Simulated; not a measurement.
# Zr5TiC6: properties of a relaxed candidate, part 2 of 3

The task, for Zr5TiC6: see whether it has a gap, which orbitals make up the states near it and how charge is shared, tighten the relaxation and compute its phonons.

DFT PBE, scalar-relativistic, plane waves, PAW. Earlier steps stand in the parts before.

**4. Tight relaxation for the response runs, on the response runs' mesh and smearing**

input.yaml reads:

```yaml
crystal:
  lattice:
    - [3.2978457335, 0.0, 0.0]
    - [0.0, 3.2978457335, 0.0]
    - [0.0, 0.0, 13.9363729338]
  atoms:
    - { symbol: Zr, position: [0.0, 0.0, 0.1696952023] }
    - { symbol: Zr, position: [0.5, 0.5, 0.339397784] }
    - { symbol: Zr, position: [0.5, 0.5, 0.660602216] }
    - { symbol: Zr, position: [0.0, 0.0, 0.8303047977] }
    - { symbol: Zr, position: [0.5, 0.5, 0.0] }
    - { symbol: Ti, position: [0.0, 0.0, 0.5] }
    - { symbol: C, position: [0.0, 0.0, 0.0] }
    - { symbol: C, position: [0.5, 0.5, 0.1691824724] }
    - { symbol: C, position: [0.0, 0.0, 0.3412968329] }
    - { symbol: C, position: [0.5, 0.5, 0.5] }
    - { symbol: C, position: [0.0, 0.0, 0.6587031671] }
    - { symbol: C, position: [0.5, 0.5, 0.8308175276] }
basis:
  ecutwfc: 420
kpoints:
  mp_grid: { grid: [12, 12, 4] }
hamiltonian:
  xc: pbe
scf:
  occupations: { method: fermi_dirac, width: 0.15 }
output:
  forces: true
  stress: true
  eigenvalues: true
relax:
  adjacent_minimum: "off"
  f_tol: 0.001
  max_steps: 60
  cell: { stress_tol: 0.01 }
```

Command:

```sh
$ dft run input.yaml --threads 1 --pin off --max-ram 2560MiB --backend cpu --events-out ev --progress --plain --runs-dir out
```

Output:

```text
Warning: RAYON_NUM_THREADS=1 ignored (pool sized by the plan → 1); use --threads N
band count auto-derived: 62 (N_el = 96.0; filled up to band 48; 60 by the electrons, moments and atoms)
Engine: dft, x86_64-unknown-linux-gnu
Pseudopotentials: kind: paw
Pseudopotential: Zr, paw, valence charge 12, recommended cutoff 420 eV (normal), Zr.paw
Pseudopotential: Ti, paw, valence charge 12, recommended cutoff 420 eV (normal), Ti.paw
Pseudopotential: C, paw, valence charge 4, recommended cutoff 420 eV (normal), C.paw
Functional definition: PBE
  parameter kappa = 0.804
  parameter beta = 0.06672455060314922
  exchange = pbe_x(kappa = kappa, mu = beta*pi^2/3)
  correlation = pbe_c(beta = beta)
Crystal: 12 atoms, lattice volume = 151.569 Å³
Basis set: ecut = 420 eV, 2975 PW (Γ), exchange–correlation on 48×48×192 points (8 copies of the dense FFT grid, shifted against one another)
Bands: 62, of which v1, the nominal top of the filled ones, is band 48 counted from 1 (47 counted from 0)
Symmetry: 16 space group operations
Space group: P4/mmm (ITA 123), of the structure as read, at distance tolerance 5.3e-5 Å
k-points: 84 of 576
Non-local potential: Zr, projectors of the file, l = 0: 3, l = 1: 2, l = 2: 2, l = 3: 2
Non-local potential: Ti, projectors of the file, l = 0: 3, l = 1: 2, l = 2: 3, l = 3: 1
Non-local potential: C, projectors of the file, l = 0: 2, l = 1: 2, l = 2: 1
PAW form: soft (Blöchl's): semilocal exchange-correlation on the pseudo side does not see the compensation charge
PAW one-centre angular grid: Zr, 590 points (default); XC on 64 Gauss nodes
PAW one-centre angular grid: Ti, 590 points (default); XC on 64 Gauss nodes
PAW one-centre angular grid: C, 110 points (default); XC on 64 Gauss nodes
Initial density: superposition of atomic densities (neutral atoms: chi_scale 0, normalization atom), corrected by the library's trained network
Initial wavefunctions: pseudopotential atomic-orbital guess
Functional: x = pbe(κ = 0.804, μ = 0.2195149727645171), c = pbe(β = 0.06672455060314922)
SCF iter   1: F=—  HF=-24934.352604 eV  |F-HF|=—  |Δ(HF+E_count)|=         —  Δρ=3.66e-3  dr2=8.50e-2  ethr=1.77e-3  ⟨swp⟩=4.1  Hψ=19025  notcnv=0
preconditioner: auto → Kerker (q_TF=auto, 2.528 Å⁻¹)  [metal: Δε(μ)=0.027 eV  Ē_g=15.543 eV  σ=0.150 eV  W_gap=0.04  n_scr=38 (ndim 8)  ℏωp=26.6 eV  f_vac=0.000  D(μ)=2.00/eV (n_scr^D=6)]
SCF iter   2: F=—  HF=-24934.347109 eV  |F-HF|=—  |Δ(HF+E_count)|=   5.50e-3  Δρ=1.99e-3  dr2=3.49e-2  ethr=8.86e-5  ⟨swp⟩=1.0  Hψ=6048  notcnv=0
SCF iter   3: F=—  HF=-24934.344481 eV  |F-HF|=—  |Δ(HF+E_count)|=   2.63e-3  Δρ=3.77e-4  dr2=2.40e-3  ethr=3.63e-5  ⟨swp⟩=1.1  Hψ=5221  notcnv=0
SCF iter   4: F=—  HF=-24934.344308 eV  |F-HF|=—  |Δ(HF+E_count)|=   1.73e-4  Δρ=1.71e-4  dr2=3.02e-4  ethr=2.50e-6  ⟨swp⟩=1.7  Hψ=5395  notcnv=0
SCF iter   5: F=—  HF=-24934.344284 eV  |F-HF|=—  |Δ(HF+E_count)|=   2.36e-5  Δρ=6.05e-5  dr2=5.29e-5  ethr=3.15e-7  ⟨swp⟩=1.9  Hψ=5633  notcnv=0
SCF iter   6: F=—  HF=-24934.344241 eV  |F-HF|=—  |Δ(HF+E_count)|=   4.26e-5  Δρ=2.05e-5  dr2=5.51e-6  ethr=5.51e-8  ⟨swp⟩=1.6  Hψ=5368  notcnv=0
SCF iter   7: F=—  HF=-24934.344241 eV  |F-HF|=—  |Δ(HF+E_count)|=   3.31e-7  Δρ=7.74e-6  dr2=3.23e-7  ethr=5.74e-9  ⟨swp⟩=1.6  Hψ=5420  notcnv=0
SCF iter   8: F=-24934.344241 eV  HF=-24934.344241 eV  |F-HF|=1.01e-8  |Δ(HF+E_count)|=   4.12e-8  Δρ=1.68e-6  dr2=1.31e-8  ethr=1.04e-10  ⟨swp⟩=5.8  Hψ=16486  notcnv=0
SCF 1 converged in 8 iterations: F = -24934.344241 eV  dr2 = 1.31e-8
relax step   1: F+E_penalty+E_count = -24934.34424109 eV  Δ(F+E_penalty+E_count) = +0.000e0 eV  max|allowed force component| = 1.078e-2 eV/Å  Δτ_max = 0.0000 Å  P = +0.050 GPa  Ω = 151.569 Å³  (8 SCF iters, dr2 threshold 1.00e-7 eV, accepted)
Crystal: 12 atoms, lattice volume = 151.623 Å³
Initial density: handed on by an earlier stage of this run
Initial wavefunctions: those handed on with the density
iter 1 solved again at ethr=8.90e-8 eV; its pass at ethr=3.10e-3 eV (dr2=8.55e-5 eV) is discarded
SCF iter   1: F=—  HF=-24934.344249 eV  |F-HF|=—  |Δ(HF+E_count)|=         —  Δρ=1.33e-4  dr2=8.05e-5  ethr=8.90e-8  ⟨swp⟩=1.2  Hψ=18251  notcnv=0
preconditioner: auto → Kerker (q_TF=auto, 2.528 Å⁻¹)  [metal: Δε(μ)=0.025 eV  Ē_g=15.573 eV  σ=0.150 eV  W_gap=0.04  n_scr=38 (ndim 8)  ℏωp=26.6 eV  f_vac=0.000  D(μ)=1.99/eV (n_scr^D=6)]
SCF iter   2: F=—  HF=-24934.344205 eV  |F-HF|=—  |Δ(HF+E_count)|=   4.35e-5  Δρ=7.12e-5  dr2=3.12e-5  ethr=8.38e-8  ⟨swp⟩=1.0  Hψ=5209  notcnv=0
SCF iter   3: F=—  HF=-24934.344199 eV  |F-HF|=—  |Δ(HF+E_count)|=   6.87e-6  Δρ=1.33e-5  dr2=1.65e-6  ethr=3.25e-8  ⟨swp⟩=2.0  Hψ=6629  notcnv=0
SCF iter   4: F=—  HF=-24934.344193 eV  |F-HF|=—  |Δ(HF+E_count)|=   5.16e-6  Δρ=3.95e-6  dr2=8.21e-8  ethr=1.71e-9  ⟨swp⟩=2.0  Hψ=6598  notcnv=0
SCF iter   5: F=—  HF=-24934.344193 eV  |F-HF|=—  |Δ(HF+E_count)|=   7.82e-9  Δρ=1.34e-6  dr2=1.49e-8  ethr=8.55e-11  ⟨swp⟩=2.0  Hψ=6430  notcnv=0
SCF iter   6: F=-24934.344193 eV  HF=-24934.344193 eV  |F-HF|=1.85e-9  |Δ(HF+E_count)|=  8.66e-10  Δρ=3.24e-7  dr2=1.97e-9  ethr=1.30e-11  ⟨swp⟩=3.4  Hψ=13735  notcnv=0
SCF 2 converged in 6 iterations: F = -24934.344193 eV  dr2 = 1.97e-9
relax step   2: F+E_penalty+E_count = -24934.34419346 eV  Δ(F+E_penalty+E_count) = +4.763e-5 eV  max|allowed force component| = 4.501e-3 eV/Å  Δτ_max = 0.0008 Å  P = -0.033 GPa  Ω = 151.623 Å³  energy of the carried Pulay correction = -6.858e-5 eV  (6 SCF iters, dr2 threshold 1.25e-8 eV, accepted)
Crystal: 12 atoms, lattice volume = 151.602 Å³
iter 1 solved again at ethr=1.08e-8 eV; its pass at ethr=3.10e-3 eV (dr2=1.03e-5 eV) is discarded
SCF iter   1: F=—  HF=-24934.344259 eV  |F-HF|=—  |Δ(HF+E_count)|=         —  Δρ=4.07e-5  dr2=9.77e-6  ethr=1.08e-8  ⟨swp⟩=1.9  Hψ=18619  notcnv=0
SCF iter   2: F=—  HF=-24934.344221 eV  |F-HF|=—  |Δ(HF+E_count)|=   3.80e-5  Δρ=2.09e-5  dr2=4.45e-6  ethr=1.02e-8  ⟨swp⟩=1.2  Hψ=5247  notcnv=0
SCF iter   3: F=—  HF=-24934.344224 eV  |F-HF|=—  |Δ(HF+E_count)|=   3.46e-6  Δρ=4.12e-6  dr2=4.75e-7  ethr=4.63e-9  ⟨swp⟩=1.2  Hψ=5225  notcnv=0
SCF iter   4: F=—  HF=-24934.344224 eV  |F-HF|=—  |Δ(HF+E_count)|=   3.05e-8  Δρ=1.73e-6  dr2=4.95e-8  ethr=4.95e-10  ⟨swp⟩=1.5  Hψ=5313  notcnv=0
SCF iter   5: F=—  HF=-24934.344224 eV  |F-HF|=—  |Δ(HF+E_count)|=   3.59e-9  Δρ=8.90e-7  dr2=4.54e-9  ethr=5.16e-11  ⟨swp⟩=2.0  Hψ=5918  notcnv=0
SCF iter   6: F=-24934.344224 eV  HF=-24934.344224 eV  |F-HF|=2.04e-10  |Δ(HF+E_count)|=  4.95e-10  Δρ=2.24e-7  dr2=2.49e-10  ethr=3.47e-12  ⟨swp⟩=3.9  Hψ=14064  notcnv=0
SCF 3 converged in 6 iterations: F = -24934.344224 eV  dr2 = 2.49e-10
relax step   3: F+E_penalty+E_count = -24934.34422407 eV  Δ(F+E_penalty+E_count) = -3.061e-5 eV  max|allowed force component| = 1.576e-3 eV/Å  Δτ_max = 0.0004 Å  P = -0.003 GPa  Ω = 151.602 Å³  energy of the carried Pulay correction = -4.236e-5 eV  (6 SCF iters, dr2 threshold 3.33e-9 eV, accepted)
Crystal: 12 atoms, lattice volume = 151.599 Å³
iter 1 solved again at ethr=9.99e-10 eV; its pass at ethr=3.10e-3 eV (dr2=9.59e-7 eV) is discarded
SCF iter   1: F=—  HF=-24934.344265 eV  |F-HF|=—  |Δ(HF+E_count)|=         —  Δρ=1.27e-5  dr2=8.01e-7  ethr=9.99e-10  ⟨swp⟩=2.1  Hψ=21754  notcnv=0
SCF iter   2: F=—  HF=-24934.344229 eV  |F-HF|=—  |Δ(HF+E_count)|=   3.67e-5  Δρ=6.25e-6  dr2=2.58e-7  ethr=8.34e-10  ⟨swp⟩=2.0  Hψ=8543  notcnv=0
SCF iter   3: F=—  HF=-24934.344229 eV  |F-HF|=—  |Δ(HF+E_count)|=   3.23e-8  Δρ=1.84e-6  dr2=1.77e-8  ethr=2.69e-10  ⟨swp⟩=2.0  Hψ=5994  notcnv=0
SCF iter   4: F=—  HF=-24934.344229 eV  |F-HF|=—  |Δ(HF+E_count)|=   2.37e-9  Δρ=7.40e-7  dr2=2.72e-9  ethr=1.85e-11  ⟨swp⟩=1.5  Hψ=5392  notcnv=0
iter 5 did not close the SCF: its close was put off for the readings that it lacked (scf_convergence_deferred on its scf_iter line)
SCF iter   5: F=-24934.344229 eV  HF=-24934.344229 eV  |F-HF|=4.37e-11  |Δ(HF+E_count)|=  2.95e-10  Δρ=2.33e-7  dr2=9.20e-11  ethr=2.84e-12  ⟨swp⟩=2.0  Hψ=6478  notcnv=0
SCF iter   6: F=-24934.344229 eV  HF=-24934.344229 eV  |F-HF|=3.64e-12  |Δ(HF+E_count)|=  7.28e-12  Δρ=3.93e-8  dr2=2.21e-12  ethr=1.00e-12  ⟨swp⟩=2.9  Hψ=15248  notcnv=0
SCF 4 converged in 6 iterations: F = -24934.344229 eV  dr2 = 2.21e-12
relax step   4: F+E_penalty+E_count = -24934.34422863 eV  Δ(F+E_penalty+E_count) = -4.569e-6 eV  max|allowed force component| = 3.837e-4 eV/Å  Δτ_max = 0.0001 Å  P = +0.002 GPa  Ω = 151.599 Å³  energy of the carried Pulay correction = -3.811e-5 eV  (6 SCF iters, dr2 threshold 1.55e-10 eV, accepted)
Initial wavefunctions: pseudopotential atomic-orbital guess (no wavefunctions were taken with the density)
iter 1 solved again at ethr=2.02e-8 eV; its pass at ethr=3.10e-3 eV (dr2=1.94e-5 eV) is discarded
SCF iter   1: F=—  HF=-24934.344285 eV  |F-HF|=—  |Δ(HF+E_count)|=         —  Δρ=3.23e-6  dr2=7.47e-9  ethr=2.02e-8  ⟨swp⟩=3.2  Hψ=33555  notcnv=0
SCF iter   2: F=—  HF=-24934.344250 eV  |F-HF|=—  |Δ(HF+E_count)|=   3.53e-5  Δρ=1.38e-6  dr2=1.18e-9  ethr=7.78e-12  ⟨swp⟩=3.1  Hψ=12794  notcnv=0
SCF iter   3: F=—  HF=-24934.344250 eV  |F-HF|=—  |Δ(HF+E_count)|=  5.09e-10  Δρ=9.53e-7  dr2=5.59e-10  ethr=1.23e-12  ⟨swp⟩=1.0  Hψ=5208  notcnv=0
SCF iter   4: F=—  HF=-24934.344250 eV  |F-HF|=—  |Δ(HF+E_count)|=  4.33e-10  Δρ=3.11e-7  dr2=7.33e-11  ethr=1.00e-12  ⟨swp⟩=1.0  Hψ=5209  notcnv=0
SCF iter   5: F=—  HF=-24934.344250 eV  |F-HF|=—  |Δ(HF+E_count)|=  2.55e-11  Δρ=2.14e-7  dr2=3.56e-11  ethr=1.00e-12  ⟨swp⟩=1.0  Hψ=5208  notcnv=0
SCF iter   6: F=—  HF=-24934.344250 eV  |F-HF|=—  |Δ(HF+E_count)|=  7.28e-12  Δρ=1.64e-7  dr2=1.96e-11  ethr=1.00e-12  ⟨swp⟩=1.0  Hψ=5208  notcnv=0
SCF iter   7: F=—  HF=-24934.344250 eV  |F-HF|=—  |Δ(HF+E_count)|=  3.64e-12  Δρ=9.96e-8  dr2=7.16e-12  ethr=1.00e-12  ⟨swp⟩=1.0  Hψ=5208  notcnv=0
iter 8 did not close the SCF: its close was put off for the readings that it lacked (scf_convergence_deferred on its scf_iter line)
SCF iter   8: F=-24934.344250 eV  HF=-24934.344250 eV  |F-HF|=7.28e-12  |Δ(HF+E_count)|=  3.64e-12  Δρ=6.03e-8  dr2=2.69e-12  ethr=1.00e-12  ⟨swp⟩=1.0  Hψ=5208  notcnv=0
iter 9 did not close the SCF: its close was put off for the readings that it lacked (scf_convergence_deferred on its scf_iter line)
SCF iter   9: F=-24934.344250 eV  HF=-24934.344250 eV  |F-HF|=0.00e0  |Δ(HF+E_count)|=    0.00e0  Δρ=2.44e-8  dr2=4.53e-13  ethr=1.00e-12  ⟨swp⟩=1.0  Hψ=5208  notcnv=0
iter 10 did not close the SCF: its close was put off for the readings that it lacked (scf_convergence_deferred on its scf_iter line)
SCF iter  10: F=-24934.344250 eV  HF=-24934.344250 eV  |F-HF|=3.64e-12  |Δ(HF+E_count)|=  3.64e-12  Δρ=1.46e-9  dr2=5.34e-15  ethr=1.00e-12  ⟨swp⟩=1.0  Hψ=5208  notcnv=0
iter 11 did not close the SCF: its close was put off for the readings that it lacked (scf_convergence_deferred on its scf_iter line)
SCF iter  11: F=-24934.344250 eV  HF=-24934.344250 eV  |F-HF|=7.28e-12  |Δ(HF+E_count)|=  1.09e-11  Δρ=6.18e-10  dr2=1.75e-15  ethr=1.00e-12  ⟨swp⟩=1.0  Hψ=5208  notcnv=0
SCF iter  12: F=-24934.344250 eV  HF=-24934.344250 eV  |F-HF|=0.00e0  |Δ(HF+E_count)|=  1.46e-11  Δρ=2.10e-10  dr2=1.22e-16  ethr=1.00e-12  ⟨swp⟩=2.0  Hψ=11444  notcnv=0
SCF 5 converged in 12 iterations: F = -24934.344250 eV  dr2 = 1.22e-16
relax step   5: F+E_penalty+E_count = -24934.34424961 eV  Δ(F+E_penalty+E_count) = -2.098e-5 eV  max|allowed force component| = 3.818e-4 eV/Å  Δτ_max = 0.0000 Å  P = +0.002 GPa  Ω = 151.599 Å³  stress off target by 5.47e-3 GPa  SCF on the basis re-selected at this cell (its energy is not comparable with the rows above)  (12 SCF iters)
basis re-selected at this cell: Δ(F+E_penalty+E_count) = -2.098e-5 eV, ΔP = +0.000 GPa vs the last step (what re-selecting the basis moved, of the pressure what is left beyond the Pulay correction that the steps carried, after the strain that the cell walked since its last selection, with what the two solves' SCF thresholds leave and, on support functions, any second-order correction that the steps lacked; it is no measure of the basis error at this ecutwfc). This SCF's stress stands 5.47e-3 GPa from its target on what of the cell is left free (relax.cell.stress_tol is 1.00e-2 GPa) and its largest allowed force component is 3.82e-4 eV/Å (relax.f_tol is 1.00e-3 eV/Å): within both
SCF converged after 12 iterations
Free energy (F): -24934.344250 eV
Harris-Foulkes:  -24934.344250 eV  (|F-HF|=0.00e0)
Internal energy: -24934.192419 eV  (E = F + TS)
E sigma→0 (E₀):  -24934.268334 eV
Entropy (-TS):   -0.151830 eV (-12.653 meV/atom)
Fermi energy:    14.674603 eV
--- Per-component energies (eV) ---
  E_band       = -370.495721
  E_kinetic    = 2472.491273
  E_local      = -3846.010495  (includes V_loc(G=0)·N_el)
  E_nonlocal   = 554.304933
  E_hartree    = 1248.608362
  E_xc         = -1203.745311
  E_vxc        = -1446.835513  (∫ρ·V_xc dr)
  E_paw        = -16404.863165  (= ΣΔE_a)
  E_vpaw       = -601.662942  (= ΣTr[D̂ρ^β])
  E_aug_tail   = 0.000299  (compensation charges beyond the density's cutoff)
  E_ewald      = -7754.978316
  E_smearing   = -0.151830  (= −TS)
  E_closure    = 0.000000  (closes the sum)
  Σ components = -24934.344250   (vs F -24934.344250, Δ=0.00e0)
--- Forces (eV/Å), atoms counted from 1 ---
  atom   1  Zr    -0.00000000     0.00000000     0.00003740
  atom   2  Zr     0.00000000     0.00000000     0.00023679
  atom   3  Zr    -0.00000000     0.00000000    -0.00023679
  atom   4  Zr     0.00000000     0.00000000    -0.00003740
  atom   5  Zr     0.00000000    -0.00000000    -0.00000000
  atom   6  Ti     0.00000000     0.00000000     0.00000000
  atom   7  C     -0.00000000     0.00000000     0.00000000
  atom   8  C      0.00000000     0.00000000    -0.00017766
  atom   9  C     -0.00000000     0.00000000    -0.00038178
  atom  10  C      0.00000000     0.00000000    -0.00000000
  atom  11  C      0.00000000     0.00000000     0.00038178
  atom  12  C     -0.00000000     0.00000000     0.00017766
  max |Σ_I F_I| component: 1.36e-19 eV/Å
--- Stress (GPa, compression-positive) ---
        0.000964       0.000000      -0.000000
        0.000000       0.000964       0.000000
       -0.000000       0.000000       0.005471
  P = ⅓ Tr σ = 0.0025 GPa (0.025 kbar)
--- Band table (eV; the first three rows and the last of 84) ---
  k-point 0: bands = ["-42.2675", "-33.3889", "-33.3569", "-33.2930", "-33.2403", "-33.2369", "-18.4780", "-18.4780", "-18.4514", "-11.8152", "-11.6800", "-11.4655", "-11.3608", "-11.3608", "-11.3030", "-11.2981", "-11.2981", "-11.2002", "-11.2002", "-11.1599", "-11.1372", "-11.1372", "-11.1079", "-11.1079", "3.2443", "3.9655", "3.9769", "4.5150", "4.6175", "4.8945", "11.3465", "11.4060", "12.3731", "12.4198", "12.4662", "12.9448", "13.4370", "13.5344", "14.1520", "14.1520", "14.2984", "14.2984", "14.4815", "14.4815", "14.5248", "14.5248", "14.7428", "14.7428", "14.7819", "14.8029", "15.6800", "15.6821", "15.6821", "15.6830", "15.6830", "15.6861", "16.2419", "17.0402", "17.5814", "17.5814", "17.6955", "17.9421"]
  k-point 1: bands = ["-42.2675", "-33.3889", "-33.3569", "-33.2930", "-33.2403", "-33.2369", "-18.4780", "-18.4780", "-18.4514", "-11.8167", "-11.6749", "-11.4747", "-11.3608", "-11.3608", "-11.2981", "-11.2981", "-11.2940", "-11.2002", "-11.2002", "-11.1633", "-11.1372", "-11.1372", "-11.1080", "-11.1080", "3.2952", "3.6927", "4.2494", "4.5293", "4.5840", "4.8643", "11.2542", "11.6727", "11.7847", "12.3328", "12.9747", "13.2120", "13.2615", "13.7664", "14.1352", "14.1352", "14.2724", "14.2724", "14.4343", "14.5159", "14.5159", "14.6101", "14.6101", "14.7385", "14.7385", "15.0970", "15.1319", "15.2609", "15.2609", "15.6114", "16.1657", "16.1657", "16.2419", "17.2892", "17.2892", "17.5363", "17.6850", "17.9703"]
  k-point 2: bands = ["-42.2675", "-33.3889", "-33.3568", "-33.2930", "-33.2402", "-33.2369", "-18.4780", "-18.4780", "-18.4514", "-11.8182", "-11.6696", "-11.4837", "-11.3609", "-11.3609", "-11.2981", "-11.2981", "-11.2852", "-11.2003", "-11.2003", "-11.1669", "-11.1371", "-11.1371", "-11.1080", "-11.1080", "3.4058", "3.5015", "4.4348", "4.4999", "4.5472", "4.8269", "11.3400", "11.4379", "11.9892", "12.0816", "13.0304", "13.1436", "14.0678", "14.0887", "14.1021", "14.1208", "14.1208", "14.1926", "14.2534", "14.2534", "14.5610", "14.5610", "14.6467", "14.6467", "14.8585", "14.8585", "14.9743", "14.9743", "15.4063", "15.4292", "16.2420", "16.5584", "16.5584", "16.9081", "16.9081", "17.6758", "17.9862", "18.0008"]
  k-point 83: bands = ["-42.2497", "-33.2707", "-33.2706", "-33.2468", "-33.1762", "-33.1760", "-18.5762", "-18.5762", "-18.4278", "-11.8276", "-11.8276", "-11.7333", "-11.7333", "-11.5974", "-11.5974", "-11.4962", "-11.4962", "-11.4352", "-11.4352", "-11.4268", "-11.4160", "-11.4078", "-11.3569", "-11.3397", "4.6011", "4.6120", "4.6197", "4.8001", "5.0776", "5.5421", "11.5442", "11.5442", "12.0175", "12.0188", "12.4186", "12.4186", "12.4765", "12.4765", "12.6128", "12.6128", "12.7061", "12.7061", "12.8155", "12.8155", "13.7185", "13.7543", "13.8904", "14.0451", "15.3052", "15.3052", "15.3390", "15.3390", "17.3184", "17.5144", "17.5144", "17.9962", "18.0664", "18.1276", "18.1276", "19.2617", "19.2617", "19.8478"]
--- Relaxed structure (4 steps of the walk, 4 accepted, 1 SCFs on fresh bases) ---
  F+E_penalty+E_count = -24934.34424961 eV   max|allowed force component| = 3.818e-4 eV/Å   (the final SCF, on the basis selected at the relaxed cell)
  cell:  # Å, volume = 151.5991 Å³
    - [3.297996059727773, 2.32664817890439e-37, 0.0]
    - [7.677938990384487e-36, 3.297996059727773, 0.0]
    - [0.0, 0.0, 13.9378691564095]
  atoms:
    - { symbol: Zr, position: [-9.972980853314955e-36, 2.0496592034458138e-36, 0.1697284262371124] }
    - { symbol: Zr, position: [0.49999999999999994, 0.49999999999999994, 0.3393581592698051] }
    - { symbol: Zr, position: [0.49999999999999994, 0.49999999999999994, 0.6606418407301949] }
    - { symbol: Zr, position: [-1.4515848140600106e-35, -6.842593601851873e-37, 0.8302715737628874] }
    - { symbol: Zr, position: [0.49999999999999994, 0.49999999999999994, -1.0534953742136446e-21] }
    - { symbol: Ti, position: [-1.1789949546679886e-35, 2.056788065410953e-36, 0.5] }
    - { symbol: C, position: [-6.311419126470177e-36, 2.2823497135266955e-37, -1.0534953742136446e-21] }
    - { symbol: C, position: [0.49999999999999994, 0.49999999999999994, 0.16924257436560308] }
    - { symbol: C, position: [-8.248687365496838e-37, -2.5074658077696163e-36, 0.34125272710504273] }
    - { symbol: C, position: [0.49999999999999994, 0.49999999999999994, 0.5] }
    - { symbol: C, position: [-4.471281631718542e-36, -2.511030238752186e-36, 0.6587472728949569] }
    - { symbol: C, position: [0.49999999999999994, 0.49999999999999994, 0.8307574256343969] }
```

It took 92 s on 1 thread of AMD EPYC 9R45 (Zen 5), shared host; peak memory 0.87 GiB.

Relaxation path:

```
step  energy from step 1 (eV/cell)  largest force component (eV/Å)  pressure (GPa)  volume (Å³)
   1                        0.0000                          0.0108            0.05       151.57
   2                        0.0000                          0.0045           -0.03       151.62
   3                        0.0000                          0.0016            0.00       151.60
   4                        0.0000                          0.0004            0.00       151.60
   5                        0.0000                          0.0004            0.00       151.60
```

Step 1 is the start. Step 5 repeats the geometry before it on a plane-wave basis chosen anew for that cell, so its energy need not be comparable with the rows above.

|  | before | after | change |
| --- | --- | --- | --- |
| a (Å) | 3.298 | 3.298 | 0.0 % |
| b (Å) | 3.298 | 3.298 | 0.0 % |
| c (Å) | 13.936 | 13.938 | 0.0 % |
| volume (Å³/atom) | 12.63 | 12.63 | 0.0 % |
| shortest distance (Å) | 2.212 | 2.213 | 0.0 % |
| space group (0.01 Å) | P4/mmm | P4/mmm | same |

Forces and stress were held to the start's 16 operations: a distortion of lower symmetry was not tested.

(Continued in part 3 of 3.)
